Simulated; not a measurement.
# SiBr6: what a guessed cell relaxes into, part 2 of 4

The task: take a trial cell of SiBr6 to zero force and stress.

DFT PBE, scalar-relativistic, plane waves, PAW.

## (3) A loose first relaxation

input.yaml reads:

```yaml
crystal:
  lattice:
    - [5.95895222, 0.0, 0.0]
    - [0.0, 5.95895222, 0.0]
    - [0.0, 0.0, 5.95895222]
  atoms:
    - { symbol: Si, position: [0.5, 0.5, 0.5] }
    - { symbol: Br, position: [0.32123525, 0.0, 0.0] }
    - { symbol: Br, position: [0.67876475, 0.0, 0.0] }
    - { symbol: Br, position: [0.0, 0.32123525, 0.0] }
    - { symbol: Br, position: [0.0, 0.67876475, 0.0] }
    - { symbol: Br, position: [0.0, 0.0, 0.32123525] }
    - { symbol: Br, position: [0.0, 0.0, 0.67876475] }
basis:
  ecutwfc: 420
kpoints:
  mp_grid: { grid: [4, 4, 4] }
hamiltonian:
  xc: pbe
scf:
  occupations: { method: gaussian, width: 0.1 }
  lower_state_search: "off"
output:
  forces: true
  stress: true
  eigenvalues: true
relax:
  adjacent_minimum: "off"
  f_tol: 0.04
  max_steps: 70
  cell: { stress_tol: 0.4 }
```

The run is started by

```
$ dft run input.yaml --threads 1 --pin off --max-ram 2048MiB --backend cpu --events-out ev --progress --plain --runs-dir out
```

Standard output:

```text
Warning: RAYON_NUM_THREADS=1 ignored (pool sized by the plan → 1); use --threads N
Engine: dft, x86_64-unknown-linux-gnu
Pseudopotentials: kind: paw
Pseudopotential: Si, paw, valence charge 4, recommended cutoff 420 eV (normal), Si.paw
Pseudopotential: Br, paw, valence charge 7, recommended cutoff 420 eV (normal), Br.paw
Functional definition: PBE
  parameter kappa = 0.804
  parameter beta = 0.06672455060314922
  exchange = pbe_x(kappa = kappa, mu = beta*pi^2/3)
  correlation = pbe_c(beta = beta)
Crystal: 7 atoms, lattice volume = 211.597 Å³
Basis set: ecut = 420 eV, 4139 PW (Γ), exchange–correlation on 80×80×80 points (8 copies of the dense FFT grid, shifted against one another)
Bands: 30, of which v1, the nominal top of the filled ones, is band 23 counted from 1 (22 counted from 0)
Symmetry: 48 space group operations
Space group: Pm-3m (ITA 221), of the structure as read, at distance tolerance 6.0e-5 Å
k-points: 10 of 64
Non-local potential: Si, projectors of the file, l = 0: 2, l = 1: 2, l = 2: 2
Non-local potential: Br, projectors of the file, l = 0: 2, l = 1: 2, l = 2: 2
PAW form: soft (Blöchl's): semilocal exchange-correlation on the pseudo side does not see the compensation charge
PAW one-centre angular grid: Si, 110 points (default); XC on 64 Gauss nodes
PAW one-centre angular grid: Br, 110 points (default); XC on 64 Gauss nodes
Initial density: superposition of atomic densities (neutral atoms: chi_scale 0, normalization atom), corrected by the library's trained network
Initial wavefunctions: pseudopotential atomic-orbital guess
Functional: x = pbe(κ = 0.804, μ = 0.2195149727645171), c = pbe(β = 0.06672455060314922)
SCF iter   1: F=—  HF=-17321.074668 eV  |F-HF|=—  |Δ(HF+E_count)|=         —  Δρ=1.69e-2  dr2=3.82e0  ethr=1.77e-3  ⟨swp⟩=8.1  Hψ=1730  notcnv=0
preconditioner: auto → LDOS  [metal: Δε(μ)=0.079 eV  Ē_g=8.028 eV  σ=0.100 eV  W_gap=0.39  n_scr=32 (ndim 8)  ℏωp=16.0 eV  f_vac=0.065  D(μ)=6.05/eV (n_scr^D=32)  β→1.0]
SCF iter   2: F=—  HF=-17320.891813 eV  |F-HF|=—  |Δ(HF+E_count)|=   1.83e-1  Δρ=1.11e-2  dr2=1.37e0  ethr=1.77e-3  ⟨swp⟩=3.9  Hψ=629  notcnv=0  defer=4
SCF iter   3: F=—  HF=-17320.805043 eV  |F-HF|=—  |Δ(HF+E_count)|=   8.68e-2  Δρ=1.85e-3  dr2=2.01e-2  ethr=1.77e-3  ⟨swp⟩=2.0  Hψ=366  notcnv=0  defer=5
SCF iter   4: F=—  HF=-17320.807061 eV  |F-HF|=—  |Δ(HF+E_count)|=   2.02e-3  Δρ=1.18e-3  dr2=1.00e-2  ethr=4.37e-5  ⟨swp⟩=2.3  Hψ=541  notcnv=0  defer=5
SCF iter   5: F=—  HF=-17320.807633 eV  |F-HF|=—  |Δ(HF+E_count)|=   5.73e-4  Δρ=2.90e-4  dr2=2.67e-4  ethr=2.18e-5  ⟨swp⟩=1.2  Hψ=316  notcnv=0  defer=5
SCF iter   6: F=—  HF=-17320.807902 eV  |F-HF|=—  |Δ(HF+E_count)|=   2.68e-4  Δρ=1.33e-4  dr2=1.36e-4  ethr=5.81e-7  ⟨swp⟩=2.2  Hψ=519  notcnv=0  defer=5
SCF iter   7: F=—  HF=-17320.807901 eV  |F-HF|=—  |Δ(HF+E_count)|=   4.94e-7  Δρ=4.22e-5  dr2=6.09e-6  ethr=2.96e-7  ⟨swp⟩=2.0  Hψ=458  notcnv=0  defer=5
SCF iter   8: F=—  HF=-17320.808104 eV  |F-HF|=—  |Δ(HF+E_count)|=   2.03e-4  Δρ=1.22e-5  dr2=1.72e-6  ethr=1.32e-8  ⟨swp⟩=2.9  Hψ=496  notcnv=0  defer=5
SCF iter   9: F=—  HF=-17320.808104 eV  |F-HF|=—  |Δ(HF+E_count)|=   2.40e-7  Δρ=3.58e-6  dr2=1.19e-7  ethr=3.74e-9  ⟨swp⟩=2.0  Hψ=307  notcnv=0  defer=5
SCF iter  10: F=-17320.808104 eV  HF=-17320.808104 eV  |F-HF|=3.07e-9  |Δ(HF+E_count)|=   4.87e-9  Δρ=6.97e-7  dr2=4.31e-9  ethr=2.17e-10  ⟨swp⟩=8.0  Hψ=1351  notcnv=0
SCF 1 converged in 10 iterations: F = -17320.808104 eV  dr2 = 4.31e-9
relax step   1: F+E_penalty+E_count = -17320.80810404 eV  Δ(F+E_penalty+E_count) = +0.000e0 eV  max|allowed force component| = 8.353e-1 eV/Å  Δτ_max = 0.0000 Å  P = +25.457 GPa  Ω = 211.597 Å³  (10 SCF iters, dr2 threshold 1.00e-7 eV, accepted)
Crystal: 7 atoms, lattice volume = 244.208 Å³
Basis set: ecut = 420 eV, 4801 PW (Γ), exchange–correlation on 80×80×80 points (8 copies of the dense FFT grid, shifted against one another)
Initial density: handed on by an earlier stage of this run
Initial wavefunctions: those handed on with the density
SCF iter   1: F=—  HF=-17325.066374 eV  |F-HF|=—  |Δ(HF+E_count)|=         —  Δρ=1.63e-2  dr2=4.43e0  ethr=3.10e-3  ⟨swp⟩=7.3  Hψ=1381  notcnv=0
preconditioner: auto → LDOS  [metal: Δε(μ)=0.038 eV  Ē_g=7.458 eV  σ=0.100 eV  W_gap=0.21  n_scr=32 (ndim 8)  ℏωp=14.9 eV  f_vac=0.093  D(μ)=9.49/eV (n_scr^D=80)  β→1.0]
SCF iter   2: F=—  HF=-17324.745128 eV  |F-HF|=—  |Δ(HF+E_count)|=   3.21e-1  Δρ=5.49e-3  dr2=1.87e-1  ethr=3.10e-3  ⟨swp⟩=2.8  Hψ=423  notcnv=0  defer=3
SCF iter   3: F=—  HF=-17324.746998 eV  |F-HF|=—  |Δ(HF+E_count)|=   1.87e-3  Δρ=4.32e-3  dr2=1.94e-1  ethr=4.07e-4  ⟨swp⟩=2.0  Hψ=549  notcnv=0  defer=3
SCF iter   4: F=—  HF=-17324.726850 eV  |F-HF|=—  |Δ(HF+E_count)|=   2.01e-2  Δρ=1.27e-3  dr2=6.07e-3  ethr=4.07e-4  ⟨swp⟩=2.0  Hψ=548  notcnv=0  defer=3
SCF iter   5: F=—  HF=-17324.728964 eV  |F-HF|=—  |Δ(HF+E_count)|=   2.11e-3  Δρ=5.83e-4  dr2=2.71e-3  ethr=1.32e-5  ⟨swp⟩=2.2  Hψ=527  notcnv=0  defer=3
SCF iter   6: F=—  HF=-17324.730140 eV  |F-HF|=—  |Δ(HF+E_count)|=   1.18e-3  Δρ=2.58e-4  dr2=5.40e-4  ethr=5.89e-6  ⟨swp⟩=2.1  Hψ=440  notcnv=0  defer=3
SCF iter   7: F=—  HF=-17324.730920 eV  |F-HF|=—  |Δ(HF+E_count)|=   7.79e-4  Δρ=5.60e-5  dr2=2.38e-5  ethr=1.17e-6  ⟨swp⟩=2.0  Hψ=470  notcnv=0  defer=3
SCF iter   8: F=—  HF=-17324.730937 eV  |F-HF|=—  |Δ(HF+E_count)|=   1.75e-5  Δρ=8.78e-6  dr2=7.06e-7  ethr=5.17e-8  ⟨swp⟩=2.0  Hψ=489  notcnv=0  defer=3
SCF iter   9: F=-17324.730937 eV  HF=-17324.730937 eV  |F-HF|=4.67e-8  |Δ(HF+E_count)|=   2.45e-7  Δρ=3.37e-6  dr2=5.86e-8  ethr=1.52e-9  ⟨swp⟩=9.2  Hψ=1500  notcnv=0
SCF 2 converged in 9 iterations: F = -17324.730937 eV  dr2 = 5.86e-8
relax step   2: F+E_penalty+E_count = -17324.73093733 eV  Δ(F+E_penalty+E_count) = -3.923e0 eV  max|allowed force component| = 4.023e-1 eV/Å  Δτ_max = 0.0078 Å  P = +14.432 GPa  Ω = 244.208 Å³  energy of the carried Pulay correction = -2.527e-3 eV  (9 SCF iters, dr2 threshold 7.00e-7 eV, accepted)
Crystal: 7 atoms, lattice volume = 279.863 Å³
Basis set: ecut = 420 eV, 5449 PW (Γ), exchange–correlation on 80×80×80 points (8 copies of the dense FFT grid, shifted against one another)
SCF iter   1: F=—  HF=-17327.289474 eV  |F-HF|=—  |Δ(HF+E_count)|=         —  Δρ=1.40e-2  dr2=3.85e0  ethr=3.10e-3  ⟨swp⟩=7.1  Hψ=1363  notcnv=0
preconditioner: auto → LDOS  [metal: Δε(μ)=0.036 eV  Ē_g=7.003 eV  σ=0.100 eV  W_gap=0.20  n_scr=32 (ndim 8)  ℏωp=13.9 eV  f_vac=0.147  D(μ)=14.76/eV (n_scr^D=146)  β→1.0]
SCF iter   2: F=—  HF=-17327.099733 eV  |F-HF|=—  |Δ(HF+E_count)|=   1.90e-1  Δρ=3.77e-3  dr2=2.24e-1  ethr=3.10e-3  ⟨swp⟩=2.0  Hψ=397  notcnv=0  defer=3
SCF iter   3: F=—  HF=-17327.099075 eV  |F-HF|=—  |Δ(HF+E_count)|=   6.58e-4  Δρ=3.10e-3  dr2=1.56e-1  ethr=4.87e-4  ⟨swp⟩=2.0  Hψ=321  notcnv=0  defer=3
SCF iter   4: F=—  HF=-17327.089446 eV  |F-HF|=—  |Δ(HF+E_count)|=   9.63e-3  Δρ=2.09e-3  dr2=6.92e-2  ethr=3.38e-4  ⟨swp⟩=1.0  Hψ=297  notcnv=0  defer=3
SCF iter   5: F=—  HF=-17327.084675 eV  |F-HF|=—  |Δ(HF+E_count)|=   4.77e-3  Δρ=6.23e-4  dr2=1.79e-3  ethr=1.51e-4  ⟨swp⟩=1.0  Hψ=297  notcnv=0  defer=3
SCF iter   6: F=—  HF=-17327.084928 eV  |F-HF|=—  |Δ(HF+E_count)|=   2.53e-4  Δρ=5.41e-4  dr2=1.78e-3  ethr=3.89e-6  ⟨swp⟩=2.1  Hψ=606  notcnv=0  defer=3
SCF iter   7: F=—  HF=-17327.084742 eV  |F-HF|=—  |Δ(HF+E_count)|=   1.86e-4  Δρ=2.48e-4  dr2=1.14e-3  ethr=3.87e-6  ⟨swp⟩=1.9  Hψ=369  notcnv=0  defer=3
SCF iter   8: F=—  HF=-17327.084693 eV  |F-HF|=—  |Δ(HF+E_count)|=   4.91e-5  Δρ=4.88e-5  dr2=4.20e-5  ethr=2.49e-6  ⟨swp⟩=1.0  Hψ=297  notcnv=0  defer=3
SCF iter   9: F=—  HF=-17327.085037 eV  |F-HF|=—  |Δ(HF+E_count)|=   3.44e-4  Δρ=1.32e-5  dr2=1.17e-6  ethr=9.12e-8  ⟨swp⟩=2.0  Hψ=319  notcnv=0  defer=3
SCF iter  10: F=-17327.085037 eV  HF=-17327.085037 eV  |F-HF|=1.54e-7  |Δ(HF+E_count)|=   2.95e-8  Δρ=3.07e-6  dr2=1.83e-7  ethr=1.52e-9  ⟨swp⟩=8.6  Hψ=1484  notcnv=0
SCF 3 converged in 10 iterations: F = -17327.085037 eV  dr2 = 1.83e-7
relax step   3: F+E_penalty+E_count = -17327.08503654 eV  Δ(F+E_penalty+E_count) = -2.354e0 eV  max|allowed force component| = 8.549e-3 eV/Å  Δτ_max = 0.0068 Å  P = +7.444 GPa  Ω = 279.863 Å³  energy of the carried Pulay correction = -4.910e-3 eV  (10 SCF iters, dr2 threshold 7.00e-7 eV, accepted)
[... from here on, the SCF cycles and remarks between the steps are left out ...]
relax step   4: F+E_penalty+E_count = -17328.31616990 eV  Δ(F+E_penalty+E_count) = -1.231e0 eV  max|allowed force component| = 3.034e-1 eV/Å  Δτ_max = 0.0325 Å  P = +3.401 GPa  Ω = 318.870 Å³  energy of the carried Pulay correction = -7.158e-3 eV  (8 SCF iters, dr2 threshold 7.00e-7 eV, accepted)
relax step   5: F+E_penalty+E_count = -17328.47191519 eV  Δ(F+E_penalty+E_count) = -1.557e-1 eV  max|allowed force component| = 1.101e0 eV/Å  Δτ_max = 0.0528 Å  P = -0.250 GPa  Ω = 361.301 Å³  energy of the carried Pulay correction = -9.266e-3 eV  (10 SCF iters, dr2 threshold 7.00e-7 eV, accepted)
relax step   6: F+E_penalty+E_count = -17328.78507180 eV  Δ(F+E_penalty+E_count) = -3.132e-1 eV  max|allowed force component| = 3.615e-1 eV/Å  Δτ_max = 0.0590 Å  P = +0.059 GPa  Ω = 366.215 Å³  energy of the carried Pulay correction = -9.491e-3 eV  (7 SCF iters, dr2 threshold 7.00e-7 eV, accepted)
relax step   7: F+E_penalty+E_count = -17328.82512813 eV  Δ(F+E_penalty+E_count) = -4.006e-2 eV  max|allowed force component| = 1.577e-1 eV/Å  Δτ_max = 0.0228 Å  P = -0.120 GPa  Ω = 376.625 Å³  energy of the carried Pulay correction = -9.956e-3 eV  (7 SCF iters, dr2 threshold 7.00e-7 eV, accepted)
relax step   8: F+E_penalty+E_count = -17328.83013934 eV  Δ(F+E_penalty+E_count) = -5.011e-3 eV  max|allowed force component| = 3.984e-2 eV/Å  Δτ_max = 0.0117 Å  P = +0.060 GPa  Ω = 377.679 Å³  energy of the carried Pulay correction = -1.000e-2 eV  (7 SCF iters, dr2 threshold 7.00e-7 eV, accepted)
relax step   9: F+E_penalty+E_count = -17329.12228776 eV  Δ(F+E_penalty+E_count) = -2.921e-1 eV  max|allowed force component| = 4.640e-2 eV/Å  Δτ_max = 0.0000 Å  P = +1.058 GPa  Ω = 377.679 Å³  stress off target by 1.06e0 GPa  SCF on the basis re-selected at this cell (its energy is not comparable with the rows above)  (7 SCF iters)
relax step  10: F+E_penalty+E_count = -17329.29079806 eV  Δ(F+E_penalty+E_count) = -1.685e-1 eV  max|allowed force component| = 8.265e-2 eV/Å  Δτ_max = 0.0326 Å  P = +0.147 GPa  Ω = 426.334 Å³  energy of the carried Pulay correction = -2.663e-3 eV  (7 SCF iters, dr2 threshold 7.00e-7 eV, accepted)
relax step  11: F+E_penalty+E_count = -17329.30578542 eV  Δ(F+E_penalty+E_count) = -1.499e-2 eV  max|allowed force component| = 3.876e-2 eV/Å  Δτ_max = 0.0175 Å  P = +0.119 GPa  Ω = 442.761 Å³  energy of the carried Pulay correction = -3.913e-3 eV  (7 SCF iters, dr2 threshold 4.27e-7 eV, accepted)
Basis set: ecut = 420 eV, 8709 PW (Γ), exchange–correlation on 108×108×108 points (8 copies of the dense FFT grid, shifted against one another)
iter 1 solved again at ethr=9.16e-6 eV; its pass at ethr=3.10e-3 eV (dr2=4.22e-3 eV) is discarded
SCF iter   1: F=—  HF=-17329.307978 eV  |F-HF|=—  |Δ(HF+E_count)|=         —  Δρ=5.94e-5  dr2=3.33e-6  ethr=9.16e-6  ⟨swp⟩=3.3  Hψ=2134  notcnv=0
eigensolver tolerance schedule: the retry pair's looser diagonalisation over-reported the residual by 1263.31 of it (diagonalisation noise at an unbounded share of the residual, at the tolerance the schedule requests for it); recorded, not acted on — ethr = c·dr2/N_el stays at c = 1.0e-1
preconditioner: auto → LDOS  [metal: Δε(μ)=0.049 eV  Ē_g=6.212 eV  σ=0.100 eV  W_gap=0.27  n_scr=56 (ndim 8)  ℏωp=11.2 eV  f_vac=0.332  D(μ)=28.73/eV (n_scr^D=304)  β→1.0]
SCF iter   2: F=—  HF=-17329.308166 eV  |F-HF|=—  |Δ(HF+E_count)|=   1.88e-4  Δρ=7.65e-6  dr2=6.31e-7  ethr=7.25e-9  ⟨swp⟩=3.0  Hψ=685  notcnv=0
SCF iter   3: F=—  HF=-17329.308166 eV  |F-HF|=—  |Δ(HF+E_count)|=   3.67e-8  Δρ=1.83e-6  dr2=2.28e-8  ethr=1.37e-9  ⟨swp⟩=2.0  Hψ=528  notcnv=0
SCF iter   4: F=—  HF=-17329.308166 eV  |F-HF|=—  |Δ(HF+E_count)|=   7.00e-9  Δρ=1.14e-6  dr2=1.69e-8  ethr=9.74e-12  ⟨swp⟩=9.1  Hψ=1651  notcnv=0
SCF iter   5: F=-17329.308166 eV  HF=-17329.308166 eV  |F-HF|=6.98e-10  |Δ(HF+E_count)|=   3.66e-9  Δρ=4.16e-7  dr2=1.92e-9  ethr=9.74e-12  ⟨swp⟩=3.0  Hψ=1183  notcnv=0
SCF 12 converged in 5 iterations: F = -17329.308166 eV  dr2 = 1.92e-9
relax step  12: F+E_penalty+E_count = -17329.30816584 eV  Δ(F+E_penalty+E_count) = -2.380e-3 eV  max|allowed force component| = 3.792e-2 eV/Å  Δτ_max = 0.0000 Å  P = +0.114 GPa  Ω = 442.761 Å³  stress off target by 1.14e-1 GPa  SCF on the basis re-selected at this cell (its energy is not comparable with the rows above)  (5 SCF iters)
basis re-selected at this cell: Δ(F+E_penalty+E_count) = -2.380e-3 eV, ΔP = -0.005 GPa vs the last step (what re-selecting the basis moved, of the pressure what is left beyond the Pulay correction that the steps carried, after the strain that the cell walked since its last selection, with what the two solves' SCF thresholds leave and, on support functions, any second-order correction that the steps lacked; it is no measure of the basis error at this ecutwfc). The dense FFT grid was sized anew with the basis: this SCF ran on 54×54×54 points, the steps before it on 50×50×50, so part of this shift can come from that change (see relax.cell in the input reference). This SCF's stress stands 1.14e-1 GPa from its target on what of the cell is left free (relax.cell.stress_tol is 4.00e-1 GPa) and its largest allowed force component is 3.79e-2 eV/Å (relax.f_tol is 4.00e-2 eV/Å): within both
SCF converged after 5 iterations
Free energy (F): -17329.308166 eV
Harris-Foulkes:  -17329.308166 eV  (|F-HF|=6.98e-10)
Internal energy: -17329.164556 eV  (E = F + TS)
E sigma→0 (E₀):  -17329.236361 eV
Entropy (-TS):   -0.143610 eV (-20.516 meV/atom)
Fermi energy:    -1.147312 eV
--- Per-component energies (eV) ---
  E_band       = -320.587643
  E_kinetic    = 823.012288
  E_local      = -2613.405010  (includes V_loc(G=0)·N_el)
  E_nonlocal   = 447.582413
  E_hartree    = 871.603667
  E_xc         = -1627.398702
  E_vxc        = -648.513665  (∫ρ·V_xc dr)
  E_paw        = -13992.847801  (= ΣΔE_a)
  E_vpaw       = -72.469905  (= ΣTr[D̂ρ^β])
  E_aug_tail   = 0.000009  (compensation charges beyond the density's cutoff)
  E_ewald      = -1237.711420
  E_smearing   = -0.143610  (= −TS)
  E_closure    = 0.000000  (closes the sum)
  Σ components = -17329.308166   (vs F -17329.308166, Δ=0.00e0)
--- Forces (eV/Å), atoms counted from 1 ---
  atom   1  Si    -0.00000000    -0.00000000     0.00000000
  atom   2  Br    -0.03791573     0.00000000     0.00000000
  atom   3  Br     0.03791573    -0.00000000    -0.00000000
  atom   4  Br     0.00000000    -0.03791573    -0.00000000
  atom   5  Br    -0.00000000     0.03791573     0.00000000
  atom   6  Br    -0.00000000     0.00000000    -0.03791573
  atom   7  Br     0.00000000    -0.00000000     0.03791573
  max |Σ_I F_I| component: 4.34e-17 eV/Å
--- Stress (GPa, compression-positive) ---
        0.113861       0.000000      -0.000000
        0.000000       0.113861      -0.000000
       -0.000000      -0.000000       0.113861
  P = ⅓ Tr σ = 0.1139 GPa (1.139 kbar)
--- Band table (eV; the first three rows and the last of 10) ---
  k-point 0: bands = ["-17.1146", "-16.9262", "-16.9262", "-14.6072", "-14.6072", "-14.6072", "-8.1317", "-6.8574", "-5.5790", "-5.5790", "-4.2124", "-4.2124", "-4.2124", "-3.9557", "-3.9557", "-3.9557", "-2.8878", "-2.8878", "-2.8878", "-1.6271", "-1.6271", "-1.6271", "-1.0806", "-1.0806", "-1.0806", "-0.2078", "-0.2078", "-0.2078", "2.7953", "4.2113"]
  k-point 1: bands = ["-17.0925", "-16.9505", "-16.9262", "-14.6071", "-14.6071", "-14.6061", "-8.1316", "-6.7258", "-5.7966", "-5.5790", "-4.2016", "-4.2016", "-4.1293", "-4.0256", "-4.0256", "-3.9585", "-2.8873", "-2.6925", "-2.6925", "-1.8142", "-1.8142", "-1.6270", "-1.1083", "-1.0830", "-1.0830", "-0.2498", "-0.1565", "-0.1565", "3.0729", "4.2490"]
  k-point 2: bands = ["-17.0574", "-16.9878", "-16.9262", "-14.6071", "-14.6071", "-14.6051", "-8.1316", "-6.5000", "-6.0960", "-5.5789", "-4.1800", "-4.1800", "-4.0970", "-4.0970", "-4.0584", "-3.9613", "-2.8868", "-2.3554", "-2.3554", "-2.1470", "-2.1470", "-1.6270", "-1.1363", "-1.0853", "-1.0853", "-0.2886", "-0.1107", "-0.1107", "3.6473", "3.8941"]
  k-point 9: bands = ["-16.9877", "-16.9877", "-16.9877", "-14.8838", "-14.4689", "-14.4689", "-8.1298", "-6.0682", "-6.0682", "-6.0682", "-4.4787", "-4.4787", "-4.4787", "-3.6390", "-3.6390", "-3.6390", "-2.3628", "-2.3628", "-2.3628", "-2.1149", "-2.1149", "-2.1149", "-1.8460", "-1.0968", "-1.0968", "-1.0968", "0.5445", "0.5445", "4.3435", "4.6761"]
--- Relaxed structure (10 steps of the walk, 10 accepted, 2 SCFs on fresh bases) ---
  F+E_penalty+E_count = -17329.30816584 eV   max|allowed force component| = 3.792e-2 eV/Å   (the final SCF, on the basis selected at the relaxed cell)
  cell:  # Å, volume = 442.7613 Å³
    - [7.621782710195683, -8.66166930717905e-34, 1.6691392851356046e-33]
    - [4.819840303531599e-34, 7.621782710195683, -8.907425992790964e-34]
    - [-2.8246972517679458e-33, -8.907425992790964e-34, 7.621782710195683]
  atoms:
    - { symbol: Si, position: [0.5000000000000001, 0.5000000000000001, 0.5000000000000001] }
    - { symbol: Br, position: [0.34436310957803556, -6.446055060148634e-19, -2.2873098600527495e-19] }
    - { symbol: Br, position: [0.6556368904219645, -6.44605506014863e-19, -2.2873098600527447e-19] }
    - { symbol: Br, position: [-4.366682460100706e-19, 0.34436310957803556, -2.2873098600527447e-19] }
    - { symbol: Br, position: [-4.366682460100711e-19, 0.6556368904219645, -2.287309860052749e-19] }
    - { symbol: Br, position: [-4.366682460100714e-19, -6.446055060148651e-19, 0.3443631095780356] }
    - { symbol: Br, position: [-4.366682460100711e-19, -6.446055060148652e-19, 0.6556368904219645] }
```

Wall time 41 s (1 thread of Intel Xeon 6975P-C (Granite Rapids), shared host); peak memory 0.62 GiB.

Relaxation path:

| step | energy from step 1 (eV/cell) | largest force component (eV/Å) | pressure (GPa) | volume (Å³) |
| --- | --- | --- | --- | --- |
| 1 | 0.0000 | 0.8353 | 25.46 | 211.60 |
| 2 | -3.9228 | 0.4023 | 14.43 | 244.21 |
| 3 | -6.2769 | 0.0085 | 7.44 | 279.86 |
| 4 | -7.5081 | 0.3034 | 3.40 | 318.87 |
| 5 | -7.6638 | 1.1009 | -0.25 | 361.30 |
| 6 | -7.9770 | 0.3615 | 0.06 | 366.21 |
| 7 | -8.0170 | 0.1577 | -0.12 | 376.62 |
| 8 | -8.0220 | 0.0398 | 0.06 | 377.68 |
| 9 | -8.3142 | 0.0464 | 1.06 | 377.68 |
| 10 | -8.4827 | 0.0827 | 0.15 | 426.33 |
| 11 | -8.4977 | 0.0388 | 0.12 | 442.76 |
| 12 | -8.5001 | 0.0379 | 0.11 | 442.76 |

Step 1 is the start. Steps 9, 12 each repeat the geometry before them on a plane-wave basis chosen anew, so the energy can jump there without any move.

|  | before | after | change |
| --- | --- | --- | --- |
| a (Å) | 5.959 | 7.622 | +27.9 % |
| b (Å) | 5.959 | 7.622 | +27.9 % |
| c (Å) | 5.959 | 7.622 | +27.9 % |
| volume (Å³/atom) | 30.23 | 63.25 | +109.2 % |
| shortest distance (Å) | 2.131 | 2.372 | +11.4 % |
| space group (0.01 Å) | Pm-3m | Pm-3m | same |

The end holds layers, chains or molecules that no bond joins, and this functional has no dispersion term, so the space between them comes out too large.

Forces and stress were held to the start's 48 operations: a distortion of lower symmetry was not tested.

(Continued in part 3 of 4.)
